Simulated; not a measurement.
# CuW: a trial structure relaxed, part 4 of 4

Where does CuW go from the start given, BeAu type (P2_13, No. 198)?

DFT PBE, scalar-relativistic, plane waves, PAW.

## 5. A run with other settings

input.yaml reads:

```yaml
crystal:
  lattice:
    - [4.8521304455, 0.0, 0.0]
    - [0.0, 4.8521304455, 0.0]
    - [0.0, 0.0, 4.8521304455]
  atoms:
    - { symbol: Cu, position: [0.8479036638, 0.8479036638, 0.8479036638] }
    - { symbol: Cu, position: [0.6520963362, 0.1520963362, 0.3479036638] }
    - { symbol: Cu, position: [0.3479036638, 0.6520963362, 0.1520963362] }
    - { symbol: Cu, position: [0.1520963362, 0.3479036638, 0.6520963362] }
    - { symbol: W, position: [0.1540867493, 0.1540867493, 0.1540867493] }
    - { symbol: W, position: [0.3459132507, 0.8459132507, 0.6540867493] }
    - { symbol: W, position: [0.6540867493, 0.3459132507, 0.8459132507] }
    - { symbol: W, position: [0.8459132507, 0.6540867493, 0.3459132507] }
basis:
  ecutwfc: 420
kpoints:
  mp_grid: { grid: [8, 7, 9] }
hamiltonian:
  xc: pbe
scf:
  occupations: { method: gaussian, width: 0.1 }
  max_iter: 75
output:
  forces: true
  eigenvalues: true
  stress: true
```

On the command line:

```bash
> dft run input.yaml --threads 1 --pin off --max-ram 2560MiB --backend cpu --events-out ev --progress --plain --runs-dir out
```

Log, shortened:

```text
Warning: crystal.symmetry: narrowed to the stabiliser of the k-point mesh — unitary ops 12 → 4; excluded 8 operations that carry a point of the 8×7×9 mesh (shift [0, 0, 0]) off the mesh (the run samples exactly the mesh kpoints.mp_grid names, as under crystal.symmetry.detect: false, and [...]
Warning: RAYON_NUM_THREADS=1 ignored (pool sized by the plan → 1); use --threads N
[...]
Pseudopotentials: kind: paw
Pseudopotential: Cu, paw, valence charge 19, recommended cutoff 420 eV (normal), Cu.paw
Pseudopotential: W, paw, valence charge 14, recommended cutoff 420 eV (normal), W.paw
[...]
  atom   2  Cu     0.00146676     0.00275509     0.00028916
  atom   3  Cu    -0.00146676     0.00275509    -0.00028916
  atom   4  Cu     0.00146676    -0.00275509    -0.00028916
  atom   5  W     -0.00320433    -0.00997649    -0.00477769
  atom   6  W      0.00320433     0.00997649    -0.00477769
  atom   7  W     -0.00320433     0.00997649     0.00477769
  atom   8  W      0.00320433    -0.00997649     0.00477769
[...]
--- Stress (GPa, compression-positive) ---
       -0.017858       0.000000       0.000000
        0.000000      -0.072912       0.000000
        0.000000       0.000000       0.012260
  P = ⅓ Tr σ = -0.0262 GPa (-0.262 kbar)
--- Band table (eV; the first three rows and the last of 100) ---
[...]
```

It took 2.7 min on 1 thread of an x86-64 CPU, shared host; peak memory 0.85 GiB.

## 6. Checking the result

The run converged and reported no error, with warnings (symmetry narrowed by mesh). Its log warns: «crystal.symmetry: narrowed to the stabiliser of the k-point mesh — unitary ops 12 → 4; excluded 8 operations that carry a point of the 8×7×9 mesh (shift [0, 0 ...»

Look at the input: kpoints.mp_grid.grid is [8, 7, 9]. The risk: uneven k-mesh. No harm here: the energy lies within 1 meV an atom of the sound run's.

The way back: set kpoints.mp_grid.grid to [8, 8, 8].

| run | ending | energy change | pressure (GPa) | gap (eV) | force (eV/Å) | cycles | time |
| --- | --- | --- | --- | --- | --- | --- | --- |
| step 4 | converged | 0 | 0.0 | 0.00 | 0.00 | - | 5.2 min |
| altered | converged | 0.0 meV/atom | 0.0 | 0.00 | 0.01 | 8 | 2.7 min |

Changing the k-point mesh leaves the energy as it was (0.0 meV/atom).

## 7. Results

The summary covers parts 1 to 4. Changes of volume or cell count from the first structure of part 1.

Formation energies count from the elements, computed with the same settings in runs not shown here.

| quantity | value |
| --- | --- |
| cell | a = 4.852 Å, b = 4.852 Å, c = 4.852 Å, α = 90.00°, β = 90.00°, γ = 90.00° |
| space group | P2_13 (No. 198) |
| volume | 14.28 Å³/atom |
| gap on the mesh | none (metal) |
| formation energy from the elements | +0.605 eV/atom |

**Reading.** The space group stayed P2_13, and from the first guess the volume went from 14.00 to 14.28 Å³/atom. The formation energy of +0.60 eV/atom is positive, so the elements lie lower than this structure; another structure of the compound can lie lower. Spin-orbit coupling is left out for W.
